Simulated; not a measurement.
# Te2Mo: the cost of one run

Method: DFT PBE+D3(BJ), scalar-relativistic, plane waves, PAW.

## 1. Starting point

Symmetry: P-6m2, No. 187, hexagonal system. Conventional cell: a = 3.518 Å, b = 3.518 Å, c = 20.605 Å, α = 90.00°, β = 90.00°, γ = 120.00°. Te (site symmetry 3m) has 3 Mo at 2.72 Å in its first shell of neighbours. Around Mo (site symmetry -6m2) lie 6 Te at 2.72 Å.

Coordinates:

```
CELL_PARAMETERS angstrom
3.51820 0.00000 0.00000
-1.75910 3.04685 0.00000
0.00000 0.00000 20.60519
ATOMIC_POSITIONS crystal
Te 0.33333 0.66667 0.41252
Mo 0.66667 0.33333 0.50000
Te 0.33333 0.66667 0.58748
```

Free-standing sheet.

## 2. Relaxing the sheet and its cell in the plane

The input, input.yaml:

```yaml
crystal:
  lattice:
    - [3.51819975, 0.0, 0.0]
    - [-1.75909988, 3.04685036, 0.0]
    - [0.0, 0.0, 20.6051887185]
  atoms:
    - { symbol: Te, position: [0.33333333, 0.66666667, 0.4125174545] }
    - { symbol: Mo, position: [0.66666667, 0.33333333, 0.5] }
    - { symbol: Te, position: [0.33333333, 0.66666667, 0.5874825455] }
basis:
  ecutwfc: 600.0
  fft_grid_basis: typed
kpoints:
  mp_grid: { grid: [12, 12, 1] }
hamiltonian:
  xc: pbe
  dispersion: d3bj
  pseudopotentials: { kind: paw }
scf:
  occupations: { method: gaussian, width: 0.05 }
output:
  forces: true
  eigenvalues: true
  stress: true
efield:
  axis: 3
  dipole_correction: true
  ramp_width: 0.04
relax:
  adjacent_minimum: "off"
  f_tol: 0.02
  max_steps: 60
  cell: { fix: [c, alpha, beta], stress_tol: 0.05 }
```

Started as:

```
$ dft run input.yaml --threads 4 --pin off --max-ram 8847MiB --backend cpu --events-out ev --progress --plain --runs-dir out
```

Q: Estimate wall time and peak memory on 4 threads of Arm Neoverse V1, shared host.

About 23 s, with a peak of 0.74 GiB.
